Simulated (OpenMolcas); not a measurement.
# Pd³⁺ with 4 ligands (ammonia): CASSCF and CASPT2 levels and susceptibility

Aim: the ligand-field states of Pd³⁺ in this surrounding, its lowest levels with spin-orbit coupling and its magnetic susceptibility.

Program: OpenMolcas 26.06. Level of theory: state-averaged CASSCF and CASPT2, spin-orbit coupling by RASSI with atomic mean-field integrals. These are calculated values, not measurements, unless marked.

## Step 1: The atom as given

```
Species                           : Pd³⁺ (palladium, Z = 46, 43 electrons)
Basis                             : ANO-RCC-VDZP [6s5p3d1f], 159 functions with the ligands
Scalar Hamiltonian                : DKH2, point nucleus
Inactive shells                   : 1s 2s 2p 3s 3p 3d 4s 4p of the metal, and all ligand shells
Active space                      : 7 electrons in 5 orbitals (4d)
Some configurations of this space : 4d⁷
Orbitals                          : optimised for each spin and parity, averaged over all roots
```

Outer shells as boxes (Hund's rule):

4d7
```
4d [↑↓][↑↓][↑ ][↑ ][↑ ]
```

Pd³⁺ is taken with 4 ligands (ammonia) in square coordination (Ci) at 2.16 Å. Ligand basis ANO-RCC-VDZP. The distances are assumed, not relaxed.

```xyz
17

Pd    0.0000    0.0000    0.0000
N     2.1600    0.0000    0.0000
H     2.5421    0.9457    0.0000
H     2.5421   -0.4729    0.8190
H     2.5421   -0.4729   -0.8190
N     0.0000    2.1600    0.0000
H     0.0000    2.5421    0.9457
H     0.8190    2.5421   -0.4729
H    -0.8190    2.5421   -0.4729
N    -2.1600    0.0000    0.0000
H    -2.5421   -0.9457    0.0000
H    -2.5421    0.4729   -0.8190
H    -2.5421    0.4729    0.8190
N     0.0000   -2.1600    0.0000
H     0.0000   -2.5421   -0.9457
H    -0.8190   -2.5421    0.4729
H     0.8190   -2.5421    0.4729
```

Each step is its own input file, run in one work folder so that later steps find the files of earlier ones. Labels, J, g values, rates, χT and fits are worked out afterwards by a script from the matrices that RASSI stores.

## Step 2: GATEWAY and SEWARD: basis and integrals

Input file a.inp:

```
&GATEWAY
Coord
17

Pd 0.0 0.0 0.0
N 2.160000 0.000000 0.000000
H 2.542099 0.945728 0.000000
H 2.542099 -0.472864 0.819024
H 2.542099 -0.472864 -0.819024
N 0.000000 2.160000 0.000000
H 0.000000 2.542099 0.945728
H 0.819024 2.542099 -0.472864
H -0.819024 2.542099 -0.472864
N -2.160000 0.000000 0.000000
H -2.542099 -0.945728 0.000000
H -2.542099 0.472864 -0.819024
H -2.542099 0.472864 0.819024
N 0.000000 -2.160000 0.000000
H 0.000000 -2.542099 -0.945728
H -0.819024 -2.542099 0.472864
H 0.819024 -2.542099 0.472864
Basis=Pd.ANO-RCC-VDZP,H.ANO-RCC-VDZP,N.ANO-RCC-VDZP
Group=XYZ
NoMove
AngMom=0.0 0.0 0.0
AMFI
RICD
&SEWARD
```

On the command line:

```bash
OMP_NUM_THREADS=1 MOLCAS_MEM=2457 MOLCAS_PROJECT=a pymolcas a.inp > a.log
```

The program printed:

```text
Basis set label: PD.ANO-RCC...6S5P3D1F.

      Electronic valence basis set:
      ------------------
      Associated Effective Charge  46.000000 au
      Associated Actual Charge     46.000000 au
      Nuclear Model: Point charge

      Shell  nPrim  nBasis  Cartesian Spherical Contaminant
         s      21       6        X
         p      18       5        X
         d      13       3                 X
         f       6       1                 X
                  Relativistic Douglas-Kroll-Hess integrals:
                    - DKH order of Hamiltonian: 2
                    - DKH order of Properties : 0
                  Atomic mean-field integrals
```

## Step 3: Reference wave functions, quartets of even parity, 10 roots

Input file a.inp:

```
&RASSCF
FileOrb=start.orb
Symmetry=1
Spin=4
nActEl=7 0 0
Inactive=19 19
Ras2=5 0
CIRoot=10 10 1
SDav=10
CIMx=300
Iter=150 100
PrWF=0.3
OrbListing=Nothing
MaxOrb=0
LevShft=1.0
>>> COPY $Project.JobIph JOB001
```

On the command line:

```bash
OMP_NUM_THREADS=1 MOLCAS_MEM=2457 MOLCAS_PROJECT=a pymolcas a.inp > a.log
```

start.orb holds start orbitals that the driver prepared beforehand, or those of the step before.

The program printed (excerpt; [...] marks lines left out):

```text
[...]
      Number of active orbitals                  5
[...]
      Spin quantum number                      1.5
[...]
      Active orbitals                            5   0
[...]
      Number of CSFs                            10
      Number of root(s) required                10
[...]
      Convergence after 21 iterations
[...]
      Natural orbitals and occupation numbers for root  1
      sym 1:   1.007574   1.992426   1.000000   1.992426   1.007574
      Natural orbitals and occupation numbers for root  2
      sym 1:   1.999586   1.000414   1.000000   1.999586   1.000414
      Natural orbitals and occupation numbers for root  3
      sym 1:   1.999591   1.999591   1.000409   1.000409   1.000000
::    RASSCF root number  1 Total energy:  -5265.69012098
::    RASSCF root number  2 Total energy:  -5265.68339079
::    RASSCF root number  3 Total energy:  -5265.68266925
[...]
::    RASSCF root number  7 Total energy:  -5265.50833125
::    RASSCF root number  8 Total energy:  -5265.50777667
::    RASSCF root number  9 Total energy:  -5265.50238055
::    RASSCF root number 10 Total energy:  -5265.46046529
```

## Step 4: CASSCF: doublets of even parity, 40 roots

Input file a.inp:

```
&RASSCF
FileOrb=start.orb
Symmetry=1
Spin=2
nActEl=7 0 0
Inactive=19 19
Ras2=5 0
CIRoot=40 40 1
SDav=40
CIMx=300
Iter=150 100
PrWF=0.3
OrbListing=Nothing
MaxOrb=0
LevShft=1.0
>>> COPY $Project.JobIph JOB002
```

On the command line:

```bash
OMP_NUM_THREADS=1 MOLCAS_MEM=2457 MOLCAS_PROJECT=a pymolcas a.inp > a.log
```

The program printed (excerpt; [...] marks lines left out):

```text
[...]
      Number of active orbitals                  5
[...]
      Spin quantum number                      0.5
[...]
      Active orbitals                            5   0
[...]
      Number of CSFs                            40
      Number of root(s) required                40
[...]
      Convergence after 17 iterations
[...]
      Natural orbitals and occupation numbers for root  1
      sym 1:   1.998530   1.994933   0.009659   1.994973   1.001906
      Natural orbitals and occupation numbers for root  2
      sym 1:   1.997282   1.022622   0.032880   1.974658   1.972558
      Natural orbitals and occupation numbers for root  3
      sym 1:   1.997268   1.974492   0.033022   1.022778   1.972440
::    RASSCF root number  1 Total energy:  -5265.75270840
::    RASSCF root number  2 Total energy:  -5265.74529202
::    RASSCF root number  3 Total energy:  -5265.74505049
[...]
::    RASSCF root number 27 Total energy:  -5265.42336275
::    RASSCF root number 28 Total energy:  -5265.42316103
::    RASSCF root number 29 Total energy:  -5265.41545188
::    RASSCF root number 30 Total energy:  -5265.41254748
```

## Step 5: RASSI: spin-orbit coupling between the states

Input file a.inp:

```
&RASSI
NrOfJobIphs=2 10 40
1 2 3 4 5 6 7 8 9 10
1 2 3 4 5 6 7 8 9 10 11 12 13 14 15 16 17 18 19 20 21 22 23 24 25 26 27
28 29 30 31 32 33 34 35 36 37 38 39 40
IphNames
JOB001
JOB002
EJob
SpinOrbit
DIPRint=1.0
SOCoupling=1000.0
Subsets=2
Property=9
'ANGMOM' 1 'ANGMOM' 2 'ANGMOM' 3 'MLTPL  1' 1 'MLTPL  1' 2 'MLTPL  1' 3
'AMFI' 1 'AMFI' 2 'AMFI' 3
SOProperty=3
'ANGMOM' 1 'ANGMOM' 2 'ANGMOM' 3
```

On the command line:

```bash
OMP_NUM_THREADS=1 MOLCAS_MEM=2457 MOLCAS_PROJECT=a pymolcas a.inp > a.log
```

The program printed:

```text
SPIN-FREE ENERGIES:
  (Shifted by EMIN (a.u.) =      -5265.7527083986)

 SF State       Relative EMIN(au)   Rel lowest level(eV)    D:o, cm**(-1)

    11             0.0000000000        0.0000000000              0.0000
    12             0.0074163748        0.2018098384           1627.7061
    13             0.0076579106        0.2083823621           1680.7171
    14             0.0341659444        0.9297027105           7498.5581
     1             0.0625874185        1.7030904181          13736.3506
     2             0.0693176081        1.8862282081          15213.4565
     3             0.0700391456        1.9058622428          15371.8157
     4             0.0849534368        2.3117007807          18645.1242
     5             0.1084951702        2.9523039815          23811.9375
     6             0.1086665317        2.9569669668          23849.5470
    15             0.1117528407        3.0409497119          24526.9135
    16             0.1229873674        3.3466567571          26992.6071
    17             0.1236830062        3.3655860536          27145.2822
    18             0.1334858088        3.6323339028          29296.7487
    19             0.1337671518        3.6399896351          29358.4963
    20             0.1443995164        3.9293110135          31692.0306
    21             0.1446061220        3.9349330387          31737.3753
    22             0.1449716078        3.9448784146          31817.5902
    23             0.1590633436        4.3283340796          34910.3687
    24             0.1624484967        4.4204487889          35653.3239
    25             0.1626624242        4.4262700521          35700.2756
    26             0.1674725399        4.5571599701          36755.9740
    27             0.1680230659        4.5721405447          36876.8005
    28             0.1701109982        4.6289560770          37335.0486
    29             0.1704149075        4.6372258711          37401.7490
     7             0.2443771488        6.6498409844          53634.5846
     8             0.2449317256        6.6649317902          53756.3002
     9             0.2503278523        6.8117678781          54940.6131
    30             0.2526521844        6.8750161755          55450.7450
    31             0.2856600482        7.7732059065          62695.1338
    10             0.2922431117        7.9523401893          64139.9492
    32             0.2947800699        8.0213743398          64696.7472
    33             0.3004138238        8.1746765917          65933.2132
    34             0.3012621060        8.1977595279          66119.3897
    35             0.3101413626        8.4393764073          68068.1612
    36             0.3109402352        8.4611148405          68243.4935
    37             0.3293456526        8.9619517605          72283.0157
    38             0.3295473647        8.9674406282          72327.2864
    39             0.3372565229        9.1772175090          74019.2510
    40             0.3401609183        9.2562501346          74656.6922
Eigenvalues of complex Hamiltonian:
   -----------------------------------
  (Shifted by EMIN (a.u.) =      -5265.7527083986)

 SO State       Relative EMIN(au)   Rel lowest level(eV)    D:o, cm**(-1)

     1            -0.0055537347        0.0000000000              0.0000
     2            -0.0055537347        0.0000000000              0.0000
     3             0.0016574332        0.1962258765           1582.6684
     4             0.0016574332        0.1962258765           1582.6684
     5             0.0146922634        0.5509216746           4443.4830
     6             0.0146922634        0.5509216746           4443.4830
     7             0.0341697879        1.0809321172           8718.3055
     8             0.0341697879        1.0809321172           8718.3055
     9             0.0560895333        1.6773987744          13529.1335
    10             0.0560895333        1.6773987744          13529.1335
    11             0.0582182588        1.7353243479          13996.3348
    12             0.0582182588        1.7353243479          13996.3348
    13             0.0663856743        1.9575710457          15788.8753
    14             0.0663856743        1.9575710457          15788.8753
    15             0.0674434199        1.9863537679          16021.0236
    16             0.0674434199        1.9863537679          16021.0236
    17             0.0716346504        2.1004029598          16940.8924
    18             0.0716346504        2.1004029598          16940.8924
    19             0.0735548844        2.1526551902          17362.3350
    20             0.0735548844        2.1526551902          17362.3350
    21             0.0861737576        2.4960322225          20131.8576
    22             0.0861737576        2.4960322225          20131.8576
    23             0.0881449867        2.5496720978          20564.4923
    24             0.0881449867        2.5496720978          20564.4923
    25             0.1027697462        2.9476320784          23774.2560
    26             0.1027697462        2.9476320784          23774.2560
    27             0.1079176971        3.0877149601          24904.1007
    28             0.1079176971        3.0877149601          24904.1007
    29             0.1084453485        3.1020730835          25019.9068
    30             0.1084453485        3.1020730835          25019.9068
    31             0.1087079281        3.1092182386          25077.5363
    32             0.1087079281        3.1092182386          25077.5363
    33             0.1104286338        3.1560410275          25455.1876
    34             0.1104286338        3.1560410275          25455.1876
    35             0.1194866462        3.4025221021          27443.1915
    36             0.1194866462        3.4025221021          27443.1915
    37             0.1267532492        3.6002564426          29038.0265
    38             0.1267532492        3.6002564426          29038.0265
    39             0.1353219823        3.8334235470          30918.6460
    40             0.1353219823        3.8334235470          30918.6460
    41             0.1355558960        3.8397886634          30969.9842
Weights of the five most important spin-orbit-free states for each spin-orbit state.

 SO State  Total energy (au)           Spin-free states, spin, and weights
 -------------------------------------------------------------------------------------------------------
    1        -0.005554      11 0.5  0.7766   12 0.5  0.1071   13 0.5  0.1026    1 1.5  0.0080    5 1.5  0.0010
    2        -0.005554      11 0.5  0.7766   12 0.5  0.1071   13 0.5  0.1026    1 1.5  0.0080    5 1.5  0.0010
    3         0.001657      12 0.5  0.4858   13 0.5  0.4743   14 0.5  0.0293    2 1.5  0.0027    3 1.5  0.0025
    4         0.001657      12 0.5  0.4858   13 0.5  0.4743   14 0.5  0.0293    2 1.5  0.0027    3 1.5  0.0025
    5         0.014692      13 0.5  0.3967   12 0.5  0.3805   11 0.5  0.2073    3 1.5  0.0034    2 1.5  0.0033
    6         0.014692      13 0.5  0.3967   12 0.5  0.3805   11 0.5  0.2073    3 1.5  0.0034    2 1.5  0.0033
    7         0.034170      14 0.5  0.9535   12 0.5  0.0155   13 0.5  0.0154    2 1.5  0.0053    3 1.5  0.0051
    8         0.034170      14 0.5  0.9535   12 0.5  0.0155   13 0.5  0.0154    2 1.5  0.0053    3 1.5  0.0051
    9         0.056090       1 1.5  0.6311    2 1.5  0.1878    3 1.5  0.1614    4 1.5  0.0099   11 0.5  0.0027
   10         0.056090       1 1.5  0.6311    2 1.5  0.1878    3 1.5  0.1614    4 1.5  0.0099   11 0.5  0.0027
   11         0.058218       1 1.5  0.6946    2 1.5  0.1360    3 1.5  0.1326    4 1.5  0.0246   20 0.5  0.0023
   12         0.058218       1 1.5  0.6946    2 1.5  0.1360    3 1.5  0.1326    4 1.5  0.0246   20 0.5  0.0023
```

These steps took 37 s in all on 1 thread of Arm Neoverse V1, shared host.

Spin-free states:

| state | degeneracy | E (cm-1) |
| --- | --- | --- |
| doublet | 1 | 0 |
| doublet | 1 | 1628 |
| doublet | 1 | 1681 |
| doublet | 1 | 7499 |
| quartet | 1 | 13736 |
| quartet | 1 | 15213 |
| quartet | 1 | 15372 |
| quartet | 1 | 18645 |
| quartet | 1 | 23812 |
| quartet | 1 | 23850 |
| doublet | 1 | 24527 |
| doublet | 1 | 26993 |
| doublet | 1 | 27145 |
| doublet | 1 | 29297 |
| doublet | 1 | 29358 |
| doublet | 1 | 31692 |
| doublet | 1 | 31737 |
| doublet | 1 | 31818 |
| doublet | 1 | 34910 |
| doublet | 1 | 35653 |
| doublet | 1 | 35700 |
| doublet | 1 | 36756 |
| doublet | 1 | 36877 |
| doublet | 1 | 37335 |

With spin-orbit coupling:

| E (cm-1) | Degeneracy | 2S+1 | g |
| --- | --- | --- | --- |
| 0.0 | 2 | 2 | 1.60 3.26 3.31 |
| 1583 | 2 | 2 | 0.59 0.60 3.90 |
| 4443 | 2 | 2 | 0.45 1.25 1.28 |
| 8718 | 2 | 2 | 1.50 1.51 1.66 |
| 13529 | 2 | 4 | 1.74 5.39 6.09 |
| 13996 | 2 | 4 | 0.96 1.62 4.60 |
| 15789 | 2 | 4 | 0.09 2.79 3.33 |
| 16021 | 2 | 4 | 2.19 2.69 5.41 |
| 16941 | 2 | 4 | 0.30 0.69 0.92 |
| 17362 | 2 | 4 | 1.82 2.63 2.88 |
| 20132 | 2 | 4 | 0.16 0.27 5.43 |
| 20564 | 2 | 4 | 1.78 2.17 2.28 |
| 23774 | 2 | 4 | 2.86 2.90 3.00 |
| 24904 | 2 | 4 | 1.56 3.14 3.60 |
| 25020 | 2 | 4 | 0.21 1.74 3.93 |
| 25078 | 2 | 4 | 1.88 2.01 4.74 |
| 25455 | 2 | 2 | 2.11 3.14 3.26 |
| 27443 | 2 | 2 | 0.83 0.85 1.96 |
| 29038 | 2 | 2 | 0.77 0.95 0.96 |
| 30919 | 2 | 2 | 1.19 1.71 1.91 |
| 30970 | 2 | 2 | 1.29 1.72 2.03 |
| 31844 | 2 | 2 | 0.16 0.29 0.36 |
| 33320 | 2 | 2 | 0.08 0.24 3.80 |
| 34083 | 2 | 2 | 0.10 0.42 0.85 |

The table of states holds 24 of 50 computed; the rest, higher up, is left out. Principal g values are given for doublets only; a zero marks a field direction without first-order Zeeman splitting.

Powder χT (cm³ K/mol): 0.76 at 2 K, 0.76 at 5 K, 0.76 at 10 K, 0.76 at 20 K, 0.78 at 50 K, 0.80 at 100 K, 0.83 at 150 K, 0.85 at 200 K, 0.87 at 250 K, 0.90 at 300 K.

The orbitals of the open shell are 58 to 96 % metal; the Mulliken charge of the metal is +0.86 e.

[end of part 1 of 2]
